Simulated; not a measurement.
# NaB3: one candidate structure, part 2 of 4

Where does NaB3 go from the start given, Ni3Sb type (Pmmn, No. 59)?

DFT PBE, scalar-relativistic, plane waves, PAW.

## (4) Coarse relaxation

The input, input.yaml:

```yaml
crystal:
  lattice:
    - [2.9741949483, 0.0, 0.0]
    - [0.0, 4.8808878533, 0.0]
    - [0.0, 0.0, 5.8041159674]
  atoms:
    - { symbol: Na, position: [0.0, 0.0, 0.592013177] }
    - { symbol: Na, position: [0.5, 0.5, 0.407986823] }
    - { symbol: B, position: [0.0, 0.1639925266, 0.1092465939] }
    - { symbol: B, position: [0.0, 0.8360074734, 0.1092465939] }
    - { symbol: B, position: [0.5, 0.6639925266, 0.8907534061] }
    - { symbol: B, position: [0.5, 0.3360074734, 0.8907534061] }
    - { symbol: B, position: [0.5, 0.0, 0.969066157] }
    - { symbol: B, position: [0.0, 0.5, 0.030933843] }
basis:
  ecutwfc: 420
kpoints:
  mp_grid: { grid: [6, 4, 4] }
hamiltonian:
  xc: pbe
scf:
  occupations: { method: gaussian, width: 0.1 }
  lower_state_search: "off"
output:
  forces: true
  stress: true
  eigenvalues: true
relax:
  adjacent_minimum: "off"
  f_tol: 0.04
  max_steps: 70
  cell: { stress_tol: 0.4 }
```

Launch:

```sh
$ dft run input.yaml --threads 1 --pin off --max-ram 2560MiB --backend cpu --events-out ev --progress --plain --runs-dir out
```

What it wrote:

```text
Warning: RAYON_NUM_THREADS=1 ignored (pool sized by the plan → 1); use --threads N
Engine: dft, x86_64-unknown-linux-gnu
Pseudopotentials: kind: paw
Pseudopotential: Na, paw, valence charge 9, recommended cutoff 420 eV (normal), Na.paw
Pseudopotential: B, paw, valence charge 3, recommended cutoff 420 eV (normal), B.paw
Functional definition: PBE
  parameter kappa = 0.804
  parameter beta = 0.06672455060314922
  exchange = pbe_x(kappa = kappa, mu = beta*pi^2/3)
  correlation = pbe_c(beta = beta)
Crystal: 8 atoms, lattice volume = 84.257 Å³
Basis set: ecut = 420 eV, 1627 PW (Γ), exchange–correlation on 40×72×80 points (8 copies of the dense FFT grid, shifted against one another)
Bands: 26, of which v1, the nominal top of the filled ones, is band 18 counted from 1 (17 counted from 0)
Symmetry: 8 space group operations
Space group: Pmmn (ITA 59), of the structure as read, at distance tolerance 4.4e-5 Å
k-points: 36 of 96
Non-local potential: Na, projectors of the file, l = 0: 3, l = 1: 2, l = 2: 1
Non-local potential: B, projectors of the file, l = 0: 2, l = 1: 2, l = 2: 1
PAW form: soft (Blöchl's): semilocal exchange-correlation on the pseudo side does not see the compensation charge
PAW one-centre angular grid: Na, 110 points (default); XC on 64 Gauss nodes
PAW one-centre angular grid: B, 110 points (default); XC on 64 Gauss nodes
Initial density: superposition of atomic densities (neutral atoms: chi_scale 0, normalization atom), corrected by the library's trained network
Initial wavefunctions: pseudopotential atomic-orbital guess
Functional: x = pbe(κ = 0.804, μ = 0.2195149727645171), c = pbe(β = 0.06672455060314922)
SCF iter   1: F=—  HF=-3906.381619 eV  |F-HF|=—  |Δ(HF+E_count)|=         —  Δρ=9.57e-3  dr2=1.92e-1  ethr=1.77e-3  ⟨swp⟩=5.9  Hψ=4407  notcnv=0  defer=3
preconditioner: auto → none  [insulator: Δε(μ)=0.107 eV  Ē_g=10.568 eV  σ=0.100 eV  W_gap=0.53  n_scr=12 (ndim 8)  ℏωp=18.1 eV  f_vac=0.000  D(μ)=0.61/eV (n_scr^D=2)  ε∞_Penn≈3.9]
SCF iter   2: F=—  HF=-3906.323801 eV  |F-HF|=—  |Δ(HF+E_count)|=   5.78e-2  Δρ=3.52e-3  dr2=8.00e-3  ethr=5.33e-4  ⟨swp⟩=2.2  Hψ=1505  notcnv=0  defer=91
SCF iter   3: F=—  HF=-3906.322687 eV  |F-HF|=—  |Δ(HF+E_count)|=   1.11e-3  Δρ=1.10e-3  dr2=4.94e-4  ethr=2.22e-5  ⟨swp⟩=2.0  Hψ=1122  notcnv=0  defer=91
SCF iter   4: F=—  HF=-3906.322827 eV  |F-HF|=—  |Δ(HF+E_count)|=   1.40e-4  Δρ=1.63e-4  dr2=1.44e-5  ethr=1.37e-6  ⟨swp⟩=1.9  Hψ=1005  notcnv=0  defer=91
SCF iter   5: F=—  HF=-3906.322818 eV  |F-HF|=—  |Δ(HF+E_count)|=   8.89e-6  Δρ=2.62e-5  dr2=2.65e-7  ethr=3.99e-8  ⟨swp⟩=2.2  Hψ=1203  notcnv=0  defer=91
SCF iter   6: F=-3906.322818 eV  HF=-3906.322818 eV  |F-HF|=1.65e-9  |Δ(HF+E_count)|=   2.85e-7  Δρ=2.66e-6  dr2=4.40e-9  ethr=2.78e-10  ⟨swp⟩=9.4  Hψ=4245  notcnv=0
SCF 1 converged in 6 iterations: F = -3906.322818 eV  dr2 = 4.40e-9
relax step   1: F+E_penalty+E_count = -3906.32281796 eV  Δ(F+E_penalty+E_count) = +0.000e0 eV  max|allowed force component| = 2.347e-1 eV/Å  Δτ_max = 0.0000 Å  P = +0.040 GPa  Ω = 84.257 Å³  (6 SCF iters, dr2 threshold 1.00e-7 eV, accepted)
Crystal: 8 atoms, lattice volume = 84.686 Å³
Basis set: ecut = 420 eV, 1639 PW (Γ), exchange–correlation on 40×72×80 points (8 copies of the dense FFT grid, shifted against one another)
Initial density: handed on by an earlier stage of this run
Initial wavefunctions: those handed on with the density
iter 1 solved again at ethr=3.68e-6 eV; its pass at ethr=3.10e-3 eV (dr2=1.32e-3 eV) is discarded
SCF iter   1: F=—  HF=-3906.327112 eV  |F-HF|=—  |Δ(HF+E_count)|=         —  Δρ=1.07e-3  dr2=1.36e-3  ethr=3.68e-6  ⟨swp⟩=3.0  Hψ=4879  notcnv=0
preconditioner: auto → Kerker (q_TF=auto, 2.366 Å⁻¹)  [metal: Δε(μ)=0.033 eV  Ē_g=10.669 eV  σ=0.100 eV  W_gap=0.18  n_scr=12 (ndim 8)  ℏωp=18.0 eV  f_vac=0.000  D(μ)=0.75/eV (n_scr^D=2)]
SCF iter   2: F=—  HF=-3906.326840 eV  |F-HF|=—  |Δ(HF+E_count)|=   2.72e-4  Δρ=5.86e-4  dr2=4.44e-4  ethr=3.68e-6  ⟨swp⟩=1.1  Hψ=938  notcnv=0
SCF iter   3: F=—  HF=-3906.326694 eV  |F-HF|=—  |Δ(HF+E_count)|=   1.46e-4  Δρ=1.04e-4  dr2=2.97e-5  ethr=1.23e-6  ⟨swp⟩=2.1  Hψ=1184  notcnv=0
SCF iter   4: F=—  HF=-3906.326687 eV  |F-HF|=—  |Δ(HF+E_count)|=   6.54e-6  Δρ=4.65e-5  dr2=4.70e-6  ethr=8.26e-8  ⟨swp⟩=2.0  Hψ=1113  notcnv=0
SCF iter   5: F=-3906.326686 eV  HF=-3906.326686 eV  |F-HF|=4.96e-8  |Δ(HF+E_count)|=   8.13e-7  Δρ=9.57e-6  dr2=1.12e-7  ethr=2.22e-9  ⟨swp⟩=6.5  Hψ=3914  notcnv=0
SCF 2 converged in 5 iterations: F = -3906.326686 eV  dr2 = 1.12e-7
relax step   2: F+E_penalty+E_count = -3906.32668641 eV  Δ(F+E_penalty+E_count) = -3.868e-3 eV  max|allowed force component| = 1.627e-1 eV/Å  Δτ_max = 0.0089 Å  P = -0.229 GPa  Ω = 84.686 Å³  energy of the carried Pulay correction = -4.736e-4 eV  (5 SCF iters, dr2 threshold 8.00e-7 eV, accepted)
Crystal: 8 atoms, lattice volume = 84.691 Å³
Basis set: ecut = 420 eV, 1631 PW (Γ), exchange–correlation on 40×72×80 points (8 copies of the dense FFT grid, shifted against one another)
iter 1 solved again at ethr=9.53e-6 eV; its pass at ethr=3.10e-3 eV (dr2=3.43e-3 eV) is discarded
SCF iter   1: F=—  HF=-3906.331249 eV  |F-HF|=—  |Δ(HF+E_count)|=         —  Δρ=1.76e-3  dr2=3.57e-3  ethr=9.53e-6  ⟨swp⟩=2.8  Hψ=4901  notcnv=0
preconditioner: auto → Kerker (q_TF=auto, 2.366 Å⁻¹)  [metal: Δε(μ)=0.073 eV  Ē_g=10.695 eV  σ=0.100 eV  W_gap=0.39  n_scr=12 (ndim 8)  ℏωp=18.0 eV  f_vac=0.000  D(μ)=0.70/eV (n_scr^D=2)]
SCF iter   2: F=—  HF=-3906.330414 eV  |F-HF|=—  |Δ(HF+E_count)|=   8.36e-4  Δρ=9.04e-4  dr2=9.62e-4  ethr=9.53e-6  ⟨swp⟩=1.5  Hψ=1019  notcnv=0
SCF iter   3: F=—  HF=-3906.330076 eV  |F-HF|=—  |Δ(HF+E_count)|=   3.38e-4  Δρ=1.37e-4  dr2=3.96e-5  ethr=2.67e-6  ⟨swp⟩=2.0  Hψ=1207  notcnv=0
SCF iter   4: F=—  HF=-3906.330044 eV  |F-HF|=—  |Δ(HF+E_count)|=   3.22e-5  Δρ=5.09e-5  dr2=6.35e-6  ethr=1.10e-7  ⟨swp⟩=2.0  Hψ=1204  notcnv=0
SCF iter   5: F=-3906.330043 eV  HF=-3906.330043 eV  |F-HF|=1.25e-7  |Δ(HF+E_count)|=   1.17e-6  Δρ=1.20e-5  dr2=2.50e-7  ethr=2.22e-9  ⟨swp⟩=4.3  Hψ=4172  notcnv=0
SCF 3 converged in 5 iterations: F = -3906.330043 eV  dr2 = 2.50e-7
relax step   3: F+E_penalty+E_count = -3906.33004293 eV  Δ(F+E_penalty+E_count) = -3.357e-3 eV  max|allowed force component| = 5.378e-2 eV/Å  Δτ_max = 0.0112 Å  P = +0.014 GPa  Ω = 84.691 Å³  energy of the carried Pulay correction = -4.787e-4 eV  (5 SCF iters, dr2 threshold 8.00e-7 eV, accepted)
Crystal: 8 atoms, lattice volume = 84.648 Å³
Basis set: ecut = 420 eV, 1635 PW (Γ), exchange–correlation on 40×72×80 points (8 copies of the dense FFT grid, shifted against one another)
iter 1 solved again at ethr=2.72e-7 eV; its pass at ethr=3.10e-3 eV (dr2=9.79e-5 eV) is discarded
SCF iter   1: F=—  HF=-3906.330584 eV  |F-HF|=—  |Δ(HF+E_count)|=         —  Δρ=3.77e-4  dr2=9.96e-5  ethr=2.72e-7  ⟨swp⟩=2.9  Hψ=4745  notcnv=0
preconditioner: auto → Kerker (q_TF=auto, 2.366 Å⁻¹)  [metal: Δε(μ)=0.047 eV  Ē_g=10.701 eV  σ=0.100 eV  W_gap=0.26  n_scr=12 (ndim 8)  ℏωp=18.0 eV  f_vac=0.000  D(μ)=0.75/eV (n_scr^D=2)]
SCF iter   2: F=—  HF=-3906.330538 eV  |F-HF|=—  |Δ(HF+E_count)|=   4.63e-5  Δρ=1.98e-4  dr2=2.57e-5  ethr=2.72e-7  ⟨swp⟩=1.9  Hψ=1155  notcnv=0
SCF iter   3: F=—  HF=-3906.330532 eV  |F-HF|=—  |Δ(HF+E_count)|=   5.90e-6  Δρ=3.12e-5  dr2=1.09e-6  ethr=7.14e-8  ⟨swp⟩=2.2  Hψ=1247  notcnv=0
SCF iter   4: F=-3906.330532 eV  HF=-3906.330532 eV  |F-HF|=4.93e-8  |Δ(HF+E_count)|=   3.36e-8  Δρ=8.80e-6  dr2=1.43e-7  ethr=5.02e-10  ⟨swp⟩=5.8  Hψ=3771  notcnv=0
SCF 4 converged in 4 iterations: F = -3906.330532 eV  dr2 = 1.43e-7
relax step   4: F+E_penalty+E_count = -3906.33053163 eV  Δ(F+E_penalty+E_count) = -4.887e-4 eV  max|allowed force component| = 1.722e-2 eV/Å  Δτ_max = 0.0037 Å  P = -0.010 GPa  Ω = 84.648 Å³  energy of the carried Pulay correction = -4.311e-4 eV  (4 SCF iters, dr2 threshold 1.81e-7 eV, accepted)
Initial wavefunctions: pseudopotential atomic-orbital guess (no wavefunctions were taken with the density)
iter 1 solved again at ethr=2.14e-8 eV; its pass at ethr=3.10e-3 eV (dr2=7.72e-6 eV) is discarded
SCF iter   1: F=—  HF=-3906.330739 eV  |F-HF|=—  |Δ(HF+E_count)|=         —  Δρ=1.69e-4  dr2=7.67e-7  ethr=2.14e-8  ⟨swp⟩=3.6  Hψ=7092  notcnv=0
SCF iter   2: F=—  HF=-3906.330908 eV  |F-HF|=—  |Δ(HF+E_count)|=   1.69e-4  Δρ=8.59e-5  dr2=2.08e-7  ethr=2.13e-9  ⟨swp⟩=2.0  Hψ=1579  notcnv=0
SCF iter   3: F=—  HF=-3906.330976 eV  |F-HF|=—  |Δ(HF+E_count)|=   6.85e-5  Δρ=2.68e-6  dr2=1.77e-8  ethr=5.77e-10  ⟨swp⟩=2.9  Hψ=1489  notcnv=0
SCF iter   4: F=—  HF=-3906.330976 eV  |F-HF|=—  |Δ(HF+E_count)|=   1.45e-8  Δρ=2.16e-6  dr2=8.73e-9  ethr=1.42e-11  ⟨swp⟩=5.4  Hψ=3288  notcnv=0
SCF iter   5: F=-3906.330976 eV  HF=-3906.330976 eV  |F-HF|=9.46e-11  |Δ(HF+E_count)|=   1.54e-8  Δρ=4.02e-7  dr2=3.07e-10  ethr=1.42e-11  ⟨swp⟩=4.3  Hψ=2564  notcnv=0
SCF 5 converged in 5 iterations: F = -3906.330976 eV  dr2 = 3.07e-10
relax step   5: F+E_penalty+E_count = -3906.33097640 eV  Δ(F+E_penalty+E_count) = -4.448e-4 eV  max|allowed force component| = 1.717e-2 eV/Å  Δτ_max = 0.0000 Å  P = -0.004 GPa  Ω = 84.648 Å³  stress off target by 7.00e-2 GPa  SCF on the basis re-selected at this cell (its energy is not comparable with the rows above)  (5 SCF iters)
basis re-selected at this cell: Δ(F+E_penalty+E_count) = -4.448e-4 eV, ΔP = +0.006 GPa vs the last step (what re-selecting the basis moved, of the pressure what is left beyond the Pulay correction that the steps carried, after the strain that the cell walked since its last selection, with what the two solves' SCF thresholds leave and, on support functions, any second-order correction that the steps lacked; it is no measure of the basis error at this ecutwfc). This SCF's stress stands 7.00e-2 GPa from its target on what of the cell is left free (relax.cell.stress_tol is 4.00e-1 GPa) and its largest allowed force component is 1.72e-2 eV/Å (relax.f_tol is 4.00e-2 eV/Å): within both
SCF converged after 5 iterations
Free energy (F): -3906.330976 eV
Harris-Foulkes:  -3906.330976 eV  (|F-HF|=9.46e-11)
Internal energy: -3906.327211 eV  (E = F + TS)
E sigma→0 (E₀):  -3906.329094 eV
Entropy (-TS):   -0.003765 eV (-0.471 meV/atom)
Fermi energy:    8.012738 eV
--- Per-component energies (eV) ---
  E_band       = -368.452083
  E_kinetic    = 535.096926
  E_local      = -2662.122523  (includes V_loc(G=0)·N_el)
  E_nonlocal   = 299.065546
  E_hartree    = 941.907576
  E_xc         = -270.942788
  E_vxc        = -329.304624  (∫ρ·V_xc dr)
  E_paw        = -997.566719  (= ΣΔE_a)
  E_vpaw       = -95.002723  (= ΣTr[D̂ρ^β])
  E_aug_tail   = -0.000074  (compensation charges beyond the density's cutoff)
  E_ewald      = -1751.765156
  E_smearing   = -0.003765  (= −TS)
  E_closure    = -0.000000  (closes the sum)
  Σ components = -3906.330976   (vs F -3906.330976, Δ=0.00e0)
--- Forces (eV/Å), atoms counted from 1 ---
  atom   1  Na     0.00000000     0.00000000    -0.00261025
  atom   2  Na     0.00000000     0.00000000     0.00261025
  atom   3  B     -0.00000000    -0.00131100     0.01022698
  atom   4  B      0.00000000     0.00131100     0.01022698
  atom   5  B      0.00000000    -0.00131100    -0.01022698
  atom   6  B     -0.00000000     0.00131100    -0.01022698
  atom   7  B      0.00000000     0.00000000    -0.01716981
  atom   8  B      0.00000000     0.00000000     0.01716981
  max |Σ_I F_I| component: 1.52e-18 eV/Å
--- Stress (GPa, compression-positive) ---
       -0.070029       0.000000       0.000000
        0.000000       0.070007       0.000000
        0.000000       0.000000      -0.012064
  P = ⅓ Tr σ = -0.0040 GPa (-0.040 kbar)
--- Band table (eV; the first three rows and the last of 36) ---
  k-point 0: bands = ["-45.3006", "-45.2817", "-17.3307", "-17.1849", "-17.1845", "-17.1825", "-17.1705", "-17.1457", "-7.8086", "-3.5735", "-3.2707", "-0.0576", "2.4691", "2.6819", "3.6456", "4.6748", "7.3992", "8.6538", "9.0366", "9.2553", "9.3898", "10.6060", "10.6577", "11.1976", "13.8036", "14.2530"]
  k-point 1: bands = ["-45.3006", "-45.2817", "-17.3305", "-17.1850", "-17.1845", "-17.1831", "-17.1707", "-17.1457", "-7.7921", "-3.5682", "-3.2697", "-0.2990", "2.4556", "2.6815", "4.3216", "4.5869", "7.3971", "8.6252", "8.7186", "9.3938", "9.4816", "9.9124", "10.6651", "11.5118", "13.7816", "14.4489"]
  k-point 2: bands = ["-45.3006", "-45.2817", "-17.3304", "-17.1851", "-17.1845", "-17.1838", "-17.1708", "-17.1458", "-7.7754", "-3.5632", "-3.2687", "-0.4993", "2.4198", "2.6809", "4.5060", "5.3077", "7.3950", "7.5370", "8.6160", "9.3977", "9.8447", "10.0039", "10.6101", "11.8468", "13.7601", "13.8027"]
  k-point 35: bands = ["-45.2780", "-45.2780", "-17.3617", "-17.3617", "-17.2041", "-17.2041", "-17.1589", "-17.1589", "-3.6668", "-3.6668", "-3.1662", "-3.1662", "2.0936", "2.0936", "3.5941", "3.5941", "4.5007", "4.5007", "10.9298", "10.9298", "11.7265", "11.7265", "12.3305", "12.3305", "12.5840", "12.5840"]
--- Relaxed structure (4 steps of the walk, 4 accepted, 1 SCFs on fresh bases) ---
  F+E_penalty+E_count = -3906.33097640 eV   max|allowed force component| = 1.717e-2 eV/Å   (the final SCF, on the basis selected at the relaxed cell)
  cell:  # Å, volume = 84.6477 Å³
    - [2.967393355589211, 0.0, 0.0]
    - [0.0, 4.888079042955591, 0.0]
    - [0.0, 0.0, 5.835822407452919]
  atoms:
    - { symbol: Na, position: [0.0, -5.553304055902825e-21, 0.5915855927549882] }
    - { symbol: Na, position: [0.5000000000000001, 0.5000000000000001, 0.40841440724501193] }
    - { symbol: B, position: [0.0, 0.164896355597911, 0.10568199012425195] }
    - { symbol: B, position: [0.0, 0.835103644402089, 0.10568199012425195] }
    - { symbol: B, position: [0.5000000000000001, 0.6648963555979109, 0.8943180098757483] }
    - { symbol: B, position: [0.5000000000000001, 0.33510364440208906, 0.8943180098757483] }
    - { symbol: B, position: [0.5000000000000001, -5.553304055902795e-21, 0.9660637066155806] }
    - { symbol: B, position: [0.0, 0.5000000000000001, 0.03393629338441938] }
```

Wall time 34 s (1 thread of Intel Xeon Platinum 8259CL at 2.50GHz (Skylake/Cascade Lake), shared host); peak memory 0.43 GiB.

The steps of the relaxation:

| step | E - E(step 1) (eV/cell) | largest force component (eV/Å) | pressure (GPa) | volume (Å³) |
| --- | --- | --- | --- | --- |
| 1 | 0.0000 | 0.2347 | 0.04 | 84.26 |
| 2 | -0.0039 | 0.1627 | -0.23 | 84.69 |
| 3 | -0.0072 | 0.0538 | 0.01 | 84.69 |
| 4 | -0.0077 | 0.0172 | -0.01 | 84.65 |
| 5 | -0.0082 | 0.0172 | 0.00 | 84.65 |

Step 1 is the start. Step 5 repeats the geometry before it on a plane-wave basis chosen anew for that cell, so its energy need not be comparable with the rows above.

|  | before | after | change |
| --- | --- | --- | --- |
| a (Å) | 2.974 | 2.967 | -0.2 % |
| b (Å) | 4.881 | 4.888 | +0.1 % |
| c (Å) | 5.804 | 5.836 | +0.5 % |
| volume (Å³/atom) | 10.53 | 10.58 | +0.5 % |
| shortest distance (Å) | 1.601 | 1.612 | +0.7 % |
| space group (0.01 Å) | Pmmn | Pmmn | same |

Forces and stress were held to the start's 8 operations: a distortion of lower symmetry was not tested.

(Continued in part 3 of 4.)
